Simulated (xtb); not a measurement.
# CH6AsGeN (SMILES C=[N][GeH2][AsH2]): GFN1-xTB

Wanted: a structure relaxation of CH6AsGeN. 

Program for the calculation: xtb 6.7.1.

7 further runs of the same task are left out: 7 set aside as unsound or not needed.

## Step 1: The system as given

CH6AsGeN: 10 atoms, total charge 0, spin state singlet. As SMILES, `C=[N][GeH2][AsH2]`. Geometry: a GFN2-xTB relaxation, a rough one for these elements and not checked as a minimum. This is one conformer, not always the lowest. The run starts from this shape.

Bond lengths: C1–N2 1.247 Å, N2–Ge3 1.849 Å, Ge3–As4 2.411 Å, C1–H5 1.088 Å, C1–H6 1.105 Å, Ge3–H7 1.517 Å, Ge3–H8 1.517 Å, As4–H9 1.498 Å, As4–H10 1.506 Å. Some angles: C1–N2–Ge3 125.4°, N2–Ge3–As4 113.3°, N2–C1–H5 119.9°, N2–C1–H6 124.7°, N2–Ge3–H7 101.5°, N2–Ge3–H8 101.4°, As4–Ge3–H7 119.0°, As4–Ge3–H8 115.6°, Ge3–As4–H9 91.2°, Ge3–As4–H10 89.6°.

## Step 2: A structure relaxation at GFN1-xTB

.CHRG reads:

```
0
```

.UHF reads:

```
0
```

start.xyz reads:

```xyz
10
CH6AsGeN
C     -0.924470     0.027960    -1.715800
N     -0.704390    -0.930980    -0.948890
Ge     0.012960    -0.801640     0.749920
As     0.499720     1.466130     1.408650
H     -1.353480    -0.150860    -2.699050
H     -0.713150     1.085580    -1.477160
H      1.147410    -1.805830     0.676450
H     -1.043700    -1.511300     1.575520
H      1.675390     1.011990     2.217750
H      1.403700     1.608960     0.212610
```

On the command line:

```
$ xtb start.xyz -o vtight --gfn 1 --parallel 1 > start.out 2> xtb.err
```

Standard output:

```text
* xtb version 6.7.1
[...]
          :  # basis functions                  40          :
[...]
          :  # electrons                        24          :
[...]
          :  Hamiltonian                  GFN1-xTB          :
[...]
          :  net charge                          0          :
          :  unpaired electrons                  0          :
[...]
   *** convergence criteria satisfied after 13 iterations ***
[...]
   *** GEOMETRY OPTIMIZATION CONVERGED AFTER 44 ITERATIONS ***
[...]
   *** convergence criteria satisfied after 3 iterations ***
[...]
         ::                     SUMMARY                     ::
         :::::::::::::::::::::::::::::::::::::::::::::::::::::
         :: total energy             -12.545595765737 Eh    ::
         :: gradient norm              0.000030798960 Eh/a0 ::
         :: HOMO-LUMO gap              3.389900081011 eV    ::
         ::.................................................::
         :: SCC energy               -12.654241641759 Eh    ::
         :: -> electrostatic           0.031550591189 Eh    ::
         :: repulsion energy           0.112373416460 Eh    ::
         :: dispersion energy         -0.003727540438 Eh    ::
         :: halogen bond corr.         0.000000000000 Eh    ::
         :: add. restraining           0.000000000000 Eh    ::
         :: total charge              -0.000000000000 e     ::
         :::::::::::::::::::::::::::::::::::::::::::::::::::::
[...]
        12        2.0000           -0.3898286             -10.6078 (HOMO)
        13                         -0.2652521              -7.2179 (LUMO)
[...]
     #   Z sym  total        # sym  WBO       # sym  WBO       # sym  WBO
 ---------------------------------------------------------------------------
     1   6 C    3.971 --     2 N    1.926     5 H    0.970     6 H    0.949
                             3 Ge   0.101
     2   7 N    3.082 --     1 C    1.926     3 Ge   1.022
     3  32 Ge   4.210 --     4 As   1.098     2 N    1.022     8 H    0.923
                             7 H    0.916     1 C    0.101
     4  33 As   3.097 --     3 Ge   1.098     9 H    0.935    10 H    0.925
     5   1 H    1.024 --     1 C    0.970
     6   1 H    1.007 --     1 C    0.949
     7   1 H    0.999 --     3 Ge   0.916
     8   1 H    0.997 --     3 Ge   0.923
     9   1 H    1.002 --     4 As   0.935
    10   1 H    1.002 --     4 As   0.925
 ---------------------------------------------------------------------------
[...]
          | TOTAL ENERGY              -12.545595765737 Eh   |
          | GRADIENT NORM               0.000030798960 Eh/α |
          | HOMO-LUMO GAP               3.389900081011 eV   |
           -------------------------------------------------
[...]
```

Standard error:

```text
normal termination of xtb
```

It also wrote xtbopt.xyz:

```text
10
 energy: -12.545595765737 gnorm: 0.000030798960 xtb: 6.7.1
C           -0.91918600011129        0.05970625763649       -1.70882869311703
N           -0.78600481199156       -0.94824479258556       -0.96330454159953
Ge          -0.01403614838683       -0.82618274261673        0.75821092942094
As           0.56017802527280        1.41517043995680        1.17604139766965
H           -1.37115914205432       -0.03631804580839       -2.69465864846811
H           -0.60973966639884        1.08599409965489       -1.45458211759866
H            1.04118331560303       -1.87515475025009        0.74703440012541
H           -1.06873807865560       -1.37062727831668        1.65181008158616
H            1.49006904445124        1.11999591231706        2.29497823081731
H            1.67742346227143        1.37567090001200        0.19329896116428
```

Wall time 0.46 s (1 thread of Intel Xeon at 2.70GHz, shared host).

Step by step:

```csv
step,energy from the first frame kept (eV)
0,0.0000
2,-0.0630
4,-0.0699
6,-0.0727
8,-0.0736
10,-0.0742
12,-0.0748
14,-0.0752
16,-0.0756
18,-0.0759
20,-0.0762
22,-0.0763
24,-0.0764
26,-0.0765
28,-0.0766
30,-0.0766
32,-0.0767
34,-0.0767
36,-0.0767
38,-0.0767
40,-0.0767
42,-0.0767
43,-0.0767
```

After the run. Bond lengths: C1–N2 1.261 Å, N2–Ge3 1.891 Å, Ge3–As4 2.351 Å, C1–H5 1.089 Å, C1–H6 1.102 Å, Ge3–H7 1.488 Å, Ge3–H8 1.486 Å, As4–H9 1.485 Å, As4–H10 1.488 Å. Some angles: C1–N2–Ge3 122.0°, N2–Ge3–As4 108.8°, N2–C1–H5 120.6°, N2–C1–H6 125.4°, N2–Ge3–H7 103.7°, N2–Ge3–H8 103.5°, As4–Ge3–H7 120.0°, As4–Ge3–H8 114.6°, Ge3–As4–H9 95.6°, Ge3–As4–H10 92.3°.

## Step 3: What came out

At GFN1-xTB:

| quantity | value |
| --- | --- |
| total energy at the end | -12.54560 Eh |
| dipole moment | 2.58 D |
| HOMO energy | -10.61 eV |
| LUMO energy | -7.22 eV |
| HOMO–LUMO gap | 3.39 eV |
| dispersion energy | -9.79 kJ/mol |

**Reading.** At the final geometry: Bond lengths: C1–N2 1.261 Å, N2–Ge3 1.891 Å, Ge3–As4 2.351 Å, C1–H5 1.089 Å, C1–H6 1.102 Å, Ge3–H7 1.488 Å, Ge3–H8 1.486 Å, As4–H9 1.485 Å, As4–H10 1.488 Å. Some angles: C1–N2–Ge3 122.0°, N2–Ge3–As4 108.8°, N2–C1–H5 120.6°, N2–C1–H6 125.4°, N2–Ge3–H7 103.7°, N2–Ge3–H8 103.5°, As4–Ge3–H7 120.0°, As4–Ge3–H8 114.6°, Ge3–As4–H9 95.6°, Ge3–As4–H10 92.3°. The optimisation took 44 steps and changed the energy by -0.077 eV. Mulliken charges run from -0.36 on N2 to +0.17 on Ge3.
